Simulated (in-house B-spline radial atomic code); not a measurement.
**Th²⁵⁺: RPA and G0W0 on different mean-field starts**

G0W0 and RPA are one-shot methods. How much does the choice of start matter for Th²⁵⁺?

Program: an in-house B-spline radial atomic code, version 1. Level of theory: RPA, second order, AC-SOSEX and G0W0 (contour deformation) on a non-relativistic mean field, all electrons; no spin-orbit coupling, Breit or QED terms. These are calculated values, not measurements, unless marked.

## Step 1: The system

```
element       : thorium (Z = 90)
charge        : +25
electrons     : 65
configuration : [Kr] 4d10 4f14 5s2 5p3
Hamiltonian   : non-relativistic, point nucleus
starts        : Hartree-Fock, PBE, r2SCAN0, BHandHLYP, BLYP
```

The outer shells:

Th25+
```
[Kr] core
4d [↑↓][↑↓][↑↓][↑↓][↑↓]
4f [↑↓][↑↓][↑↓][↑↓][↑↓][↑↓][↑↓]
5s [↑↓]
5p [↑ ][↑ ][↑ ]
```

## Step 2: Hartree-Fock start

Settings of the run:

```ini
Z = 90
electrons = 65.0
configuration = [Kr] 4d10 4f14 5s2 5p3
hamiltonian = nr
method = hf
lmax = 9
spin_polarised = True
box_radius = 3.47
intervals = 50
```

Run with:

```bash
$ python run_gw.py task.json out
```

task.json lists these runs, among others, and the program works through them in turn.

The program writes no log. Results of the run, from its result record (rounded, main fields):

```text
{
  "status": "converged",
  "energies [hartree]": {
    "mean_field": -24113.15593,
    "exx_total": -24113.15593,
    "exchange": -393.3749853,
    "rpa": -5.600916,
    "rpa_summed": -5.4359742,
    "direct_second_order": -6.055492,
    "second_order_exchange": 1.5298161,
    "sosex": 1.4732919
  },
  "rpa_by_multipole [hartree]": [-1.06801, -1.89978, -0.927532, -0.643067, -0.377341, -0.245011, -0.144535, -0.0775574, -0.0348927, -0.0130922, -0.00416448, -0.00087292, -0.000127594],
  "polarisability [bohr^3: independent particles, RPA]": [0.337086, 0.226392],
  "gap [hartree]": 2.852844,
  "levels [hartree]": [
    {"name": "5p up", "occ": 1, "e": -26.45804, "sx": -2.498232, "vxc": -2.498232, "sc": -0.04458241, "z": 0.9869301, "qp": -26.50491, "tail": -0.002287649},
    {"name": "5s down", "occ": 1, "e": -27.83626, "sx": -2.026841, "vxc": -2.026841, "sc": -0.1636915, "z": 0.9867264, "qp": -28.00217, "tail": -0.002217851},
    {"name": "5s up", "occ": 1, "e": -28.69619, "sx": -2.896681, "vxc": -2.896681, "sc": 0.2129508, "z": 0.8788155, "qp": -28.48522, "tail": -0.001976435},
    {"name": "4f down", "occ": 1, "e": -36.23146, "sx": -5.632043, "vxc": -5.632043, "sc": 0.1157597, "z": 0.9880881, "qp": -36.12329, "tail": -0.007599282},
    {"name": "5p down", "occ": 0, "e": -24.98341, "sx": -0.9996978, "vxc": -0.9996978, "sc": -0.1207754, "z": 0.9865713, "qp": -25.10645, "tail": -0.002258477}
  ]
}
```

Wall time 6.5 s (1 thread, shared host).

In the record, exx_total is the Hartree-Fock functional on the start's orbitals, rpa_summed the RPA energy up to lmax and rpa the same with the tail beyond it, gap the smallest same-spin excitation energy of the start. For a level, e is the start's value, sx and sc the exchange and correlation self-energies, vxc the start's own term, z the quasi-particle weight, and qp = e + sx − vxc + sc + tail. Deeper levels of weight under 0.85 meet poles of the self-energy and are not shown.

The 5p↑ level moves from -719.960 to -721.235 eV (weight 0.99).

The largest part of the RPA energy comes from multipole 1 (35 % of the sum).

## Step 3: PBE start

Settings: those of step 2 with these lines changed.

```diff
@@ -4,3 +4,3 @@
 hamiltonian = nr
-method = hf
+method = pbe,pbe
 lmax = 9
```

Results of the run:

```text
{
  "status": "converged",
  "energies [hartree]": {
    "mean_field": -24115.91092,
    "exx_total": -24113.12124,
    "exchange": -393.2378728,
    "rpa": -5.8585107,
    "rpa_summed": -5.6913544,
    "direct_second_order": -6.3999159,
    "second_order_exchange": 1.6138611,
    "sosex": 1.5431431
  },
  "rpa_by_multipole [hartree]": [-1.13135, -2.00213, -0.967458, -0.668067, -0.389525, -0.251846, -0.147871, -0.0791277, -0.035472, -0.0132795, -0.00421504, -0.00088147, -0.000128581],
  "polarisability [bohr^3: independent particles, RPA]": [0.453697, 0.272512],
  "gap [hartree]": 1.898485,
  "levels [hartree]": [
    {"name": "5p up", "occ": 1, "e": -25.91209, "sx": -2.531722, "vxc": -1.983142, "sc": -0.03970897, "z": 0.9800867, "qp": -26.50272, "tail": -0.002344804},
    {"name": "5s down", "occ": 1, "e": -27.54953, "sx": -2.071685, "vxc": -1.780497, "sc": -0.184843, "z": 0.9806873, "qp": -28.02784, "tail": -0.002282845},
    {"name": "4f down", "occ": 1, "e": -34.95385, "sx": -5.627508, "vxc": -4.334649, "sc": 0.1472712, "z": 0.9837594, "qp": -36.10709, "tail": -0.007656926},
    {"name": "5p down", "occ": 0, "e": -25.65104, "sx": -1.04935, "vxc": -1.723354, "sc": -0.1408101, "z": 0.9802502, "qp": -25.12021, "tail": -0.002359036}
  ]
}
```

Wall time 6.7 s (1 thread, shared host).

The 5p↑ level moves from -705.104 to -721.176 eV (weight 0.98).

## Step 4: r2SCAN0 start

Settings: those of step 3 with these lines changed.

```diff
@@ -4,3 +4,3 @@
 hamiltonian = nr
-method = pbe,pbe
+method = r2scan0
 lmax = 9
```

Results of the run:

```text
{
  "status": "converged",
  "energies [hartree]": {
    "mean_field": -24116.74336,
    "exx_total": -24113.14422,
    "exchange": -393.3092552,
    "rpa": -5.7579122,
    "rpa_summed": -5.592248,
    "direct_second_order": -6.2660948,
    "second_order_exchange": 1.5803316,
    "sosex": 1.5151589
  },
  "rpa_by_multipole [hartree]": [-1.10684, -1.96475, -0.951801, -0.657928, -0.384242, -0.248718, -0.146206, -0.0783005, -0.0351274, -0.0131584, -0.00417887, -0.0008746, -0.000127601],
  "polarisability [bohr^3: independent particles, RPA]": [0.409923, 0.255963],
  "gap [hartree]": 2.164554,
  "levels [hartree]": [
    {"name": "5p up", "occ": 1, "e": -26.11032, "sx": -2.520765, "vxc": -2.171563, "sc": -0.04232783, "z": 0.9828989, "qp": -26.50415, "tail": -0.002305517},
    {"name": "5s down", "occ": 1, "e": -27.62032, "sx": -2.057178, "vxc": -1.839363, "sc": -0.1778908, "z": 0.9829241, "qp": -28.01827, "tail": -0.002245318},
    {"name": "4f down", "occ": 1, "e": -35.35142, "sx": -5.627979, "vxc": -4.73884, "sc": 0.135205, "z": 0.9856302, "qp": -36.11295, "tail": -0.007603144},
    {"name": "5p down", "occ": 0, "e": -25.45577, "sx": -1.034219, "vxc": -1.511199, "sc": -0.1332637, "z": 0.9826749, "qp": -25.11436, "tail": -0.002312574}
  ]
}
```

It took 6.8 s on 1 thread, shared host.

G0W0 moves 5p↑ down by 10.7 eV, to -721.215 eV.

## Step 5: BHandHLYP start

Settings: those of step 4 with these lines changed.

```diff
@@ -4,3 +4,3 @@
 hamiltonian = nr
-method = r2scan0
+method = bhandhlyp
 lmax = 9
```

Results of the run:

```text
{
  "status": "converged",
  "energies [hartree]": {
    "mean_field": -24116.93275,
    "exx_total": -24113.14634,
    "exchange": -393.308498,
    "rpa": -5.7248306,
    "rpa_summed": -5.5588071,
    "direct_second_order": -6.2185964,
    "second_order_exchange": 1.5689031,
    "sosex": 1.5062966
  },
  "rpa_by_multipole [hartree]": [-1.09909, -1.9481, -0.946811, -0.655139, -0.38328, -0.248346, -0.146165, -0.0783233, -0.035176, -0.0131838, -0.00418909, -0.000877035, -0.00012806],
  "polarisability [bohr^3: independent particles, RPA]": [0.385544, 0.246905],
  "gap [hartree]": 2.377576,
  "levels [hartree]": [
    {"name": "5p up", "occ": 1, "e": -26.20314, "sx": -2.515044, "vxc": -2.258865, "sc": -0.04311561, "z": 0.984182, "qp": -26.50475, "tail": -0.002318376},
    {"name": "5s down", "occ": 1, "e": -27.73276, "sx": -2.04909, "vxc": -1.943326, "sc": -0.1739737, "z": 0.9840529, "qp": -28.01475, "tail": -0.002250761},
    {"name": "4f down", "occ": 1, "e": -35.61389, "sx": -5.62899, "vxc": -5.003467, "sc": 0.1299042, "z": 0.9862977, "qp": -36.11714, "tail": -0.007628944},
    {"name": "5p down", "occ": 0, "e": -25.35518, "sx": -1.024354, "vxc": -1.397264, "sc": -0.1304816, "z": 0.9838632, "qp": -25.11506, "tail": -0.002308995}
  ]
}
```

Run time: 6.7 s. Hardware: 1 thread, shared host.

The 5p↑ level moves from -713.024 to -721.231 eV (weight 0.98).

## Step 6: BLYP start

Settings: those of step 5 with these lines changed.

```diff
@@ -4,3 +4,3 @@
 hamiltonian = nr
-method = bhandhlyp
+method = b88,lyp
 lmax = 9
```

Results of the run:

```text
{
  "status": "converged",
  "energies [hartree]": {
    "mean_field": -24116.98246,
    "exx_total": -24113.11766,
    "exchange": -393.2342972,
    "rpa": -5.8595447,
    "rpa_summed": -5.6924274,
    "direct_second_order": -6.401479,
    "second_order_exchange": 1.61411,
    "sosex": 1.5433305
  },
  "rpa_by_multipole [hartree]": [-1.13231, -2.00231, -0.967528, -0.668046, -0.389507, -0.251815, -0.147846, -0.0791098, -0.0354643, -0.0132766, -0.00421391, -0.000881181, -0.000128526],
  "polarisability [bohr^3: independent particles, RPA]": [0.454063, 0.272735],
  "gap [hartree]": 1.897653,
  "levels [hartree]": [
    {"name": "5p up", "occ": 1, "e": -25.90775, "sx": -2.531619, "vxc": -1.9776, "sc": -0.03955492, "z": 0.9800624, "qp": -26.50367, "tail": -0.0023449},
    {"name": "5s down", "occ": 1, "e": -27.55613, "sx": -2.07265, "vxc": -1.78652, "sc": -0.1848655, "z": 0.9806533, "qp": -28.02941, "tail": -0.002283939},
    {"name": "4f down", "occ": 1, "e": -34.93754, "sx": -5.626332, "vxc": -4.313629, "sc": 0.1477437, "z": 0.9836949, "qp": -36.11016, "tail": -0.007653684},
    {"name": "5p down", "occ": 0, "e": -25.65847, "sx": -1.050205, "vxc": -1.73025, "sc": -0.1409474, "z": 0.9802295, "qp": -25.12174, "tail": -0.002360063}
  ]
}
```

It took 6.5 s on 1 thread, shared host.

G0W0 moves 5p↑ down by 16.2 eV, to -721.202 eV.

## Step 7: Comparison

```csv
start,level,mean field (eV),G0W0 (eV),weight,RPA (hartree),RPA+SOSEX (hartree),"α, direct RPA (bohr³)",time,miss (eV)
Hartree-Fock,5p↑,-719.960,-721.235,0.987,-5.60092,-4.12762,0.2264,6.5 s,-28.8
PBE,5p↑,-705.104,-721.176,0.980,-5.85851,-4.31537,0.2725,6.7 s,-28.8
r2SCAN0,5p↑,-710.498,-721.215,0.983,-5.75791,-4.24275,0.2560,6.8 s,-28.8
BHandHLYP,5p↑,-713.024,-721.231,0.984,-5.72483,-4.21853,0.2469,6.7 s,-28.8
BLYP,5p↑,-704.986,-721.202,0.980,-5.85954,-4.31621,0.2727,6.5 s,-28.8
```

The miss is the G0W0 removal energy (the level with its sign changed) less the tabulated theoretical ionisation energy, 750.00 ± 40 eV. Times are single runs on a shared host.

## Step 8: What came out

```
                                          quantity                                                               value
   highest level, mean field (range over the runs)                                             -719.960 to -704.986 eV
         highest level, G0W0 (range over the runs)                                             -721.235 to -721.176 eV
                            RPA correlation energy                                            -5.860 to -5.601 hartree
                                         RPA+SOSEX                                          -4.3162 to -4.1276 hartree
tabulated theoretical ionisation energy (5p shell)  750.00 ± 40 eV (NIST Atomic Spectra Database, ionization energies)
               G0W0 removal energy less that value                                                            -28.8 eV
```

**Reading.** The starts spread the highest level over 15.0 eV; after G0W0 0.059 eV remain, 0.40 % of that. Semilocal starts leave the level too high; G0W0 lowers it by 16 eV. RPA gives the most correlation on BLYP and the least on Hartree-Fock (4.4 % apart); over the runs it loosely follows the gap of the start, as smaller excitation energies give more correlation. All G0W0 removal energies agree with the tabulated theoretical ionisation energy, 750.00 ± 40 eV, within its uncertainty. Read as a removal energy, the bare PBE level is off by -44.9 eV (-6.0 %) and the nearest bare level, Hartree-Fock's, by -30.0 eV. For so heavy an element the non-relativistic levels are a model, not the real atom's.
